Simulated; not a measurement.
# Y2Ru2O7: the cost of one run

Method: DFT PBE+U (U_eff = 2.5 eV on Ru 4d), scalar-relativistic, plane waves, PAW.

## (1) The structure to begin with

It takes space group Fd-3m (No. 227, cubic). Conventional cell: a = 10.230 Å, b = 10.230 Å, c = 10.230 Å, α = 90.00°, β = 90.00°, γ = 90.00°. Y (site symmetry -3m) is surrounded by 8 O at 2.21 to 2.46 Å. Ru (site symmetry -3m) is surrounded by 6 O at 2.02 Å. Around O (site symmetry -43m) lie 4 Y at 2.21 Å. Around O (site symmetry 2mm) lie 2 Ru at 2.02 Å and 2 Y at 2.46 Å.

Coordinates:

```
CELL_PARAMETERS angstrom
0.00000 5.11494 5.11494
5.11494 0.00000 5.11494
5.11494 5.11494 0.00000
ATOMIC_POSITIONS crystal
Y 0.62500 0.12500 0.62500
Y 0.62500 0.62500 0.12500
Y 0.12500 0.62500 0.62500
Y 0.62500 0.62500 0.62500
Ru 0.12500 0.62500 0.12500
Ru 0.12500 0.12500 0.62500
Ru 0.62500 0.12500 0.12500
Ru 0.12500 0.12500 0.12500
O 0.50000 0.50000 0.50000
O 0.75000 0.75000 0.75000
O 0.78761 0.78761 0.21239
O 0.03761 0.03761 0.46239
O 0.21239 0.78761 0.21239
O 0.21239 0.78761 0.78761
O 0.78761 0.21239 0.21239
O 0.78761 0.21239 0.78761
O 0.21239 0.21239 0.78761
O 0.46239 0.03761 0.03761
O 0.03761 0.46239 0.46239
O 0.46239 0.46239 0.03761
O 0.46239 0.03761 0.46239
O 0.03761 0.46239 0.03761
```

An earlier run at PBE+U (U_eff = 2.5 eV on Ru 4d) left this cell at 12.165 Å³/atom and 0.01 GPa (4×4×4 mesh).

## (2) Coarse mesh, to find the state of the open shells

The input, input.yaml:

```yaml
crystal:
  lattice:
    - [0.0, 5.114938479, 5.114938479]
    - [5.114938479, 0.0, 5.114938479]
    - [5.114938479, 5.114938479, 0.0]
  atoms:
    - { symbol: "Y", position: [0.625, 0.125, 0.625] }
    - { symbol: "Y", position: [0.625, 0.625, 0.125] }
    - { symbol: "Y", position: [0.125, 0.625, 0.625] }
    - { symbol: "Y", position: [0.625, 0.625, 0.625] }
    - { symbol: Ru, position: [0.125, 0.625, 0.125], spin: 2.0 }
    - { symbol: Ru, position: [0.125, 0.125, 0.625], spin: 2.0 }
    - { symbol: Ru, position: [0.625, 0.125, 0.125], spin: 2.0 }
    - { symbol: Ru, position: [0.125, 0.125, 0.125], spin: -2.0 }
    - { symbol: O, position: [0.5, 0.5, 0.5] }
    - { symbol: O, position: [0.75, 0.75, 0.75] }
    - { symbol: O, position: [0.7876110141, 0.7876110141, 0.2123889859] }
    - { symbol: O, position: [0.0376110141, 0.0376110141, 0.4623889859] }
    - { symbol: O, position: [0.2123889859, 0.7876110141, 0.2123889859] }
    - { symbol: O, position: [0.2123889859, 0.7876110141, 0.7876110141] }
    - { symbol: O, position: [0.7876110141, 0.2123889859, 0.2123889859] }
    - { symbol: O, position: [0.7876110141, 0.2123889859, 0.7876110141] }
    - { symbol: O, position: [0.2123889859, 0.2123889859, 0.7876110141] }
    - { symbol: O, position: [0.4623889859, 0.0376110141, 0.0376110141] }
    - { symbol: O, position: [0.0376110141, 0.4623889859, 0.4623889859] }
    - { symbol: O, position: [0.4623889859, 0.4623889859, 0.0376110141] }
    - { symbol: O, position: [0.4623889859, 0.0376110141, 0.4623889859] }
    - { symbol: O, position: [0.0376110141, 0.4623889859, 0.0376110141] }
basis:
  ecutwfc: 420
  ecutrho_ratio: 4
kpoints:
  mp_grid: { grid: [3, 3, 3] }
hamiltonian:
  xc: pbe
  hubbard: { sites: [{ species: Ru, l: d, u_eff: 2.5 }] }
scf:
  occupations: { method: gaussian, width: 0.05 }
output:
  forces: true
  stress: true
  eigenvalues: true
  populations: true
  hubbard: { sites: [{ species: Ru, l: d }] }
magnetization:
  spin_polarized: true
```

Run with:

```
$ dft run input.yaml --threads 8 --pin off --max-ram 22528MiB --backend cpu --events-out ev --progress --plain --runs-dir out
```

What time and memory should one allow on 8 threads of Intel Xeon 6975P-C (Granite Rapids), shared host?

About 15 s, with a peak of 2.1 GiB.
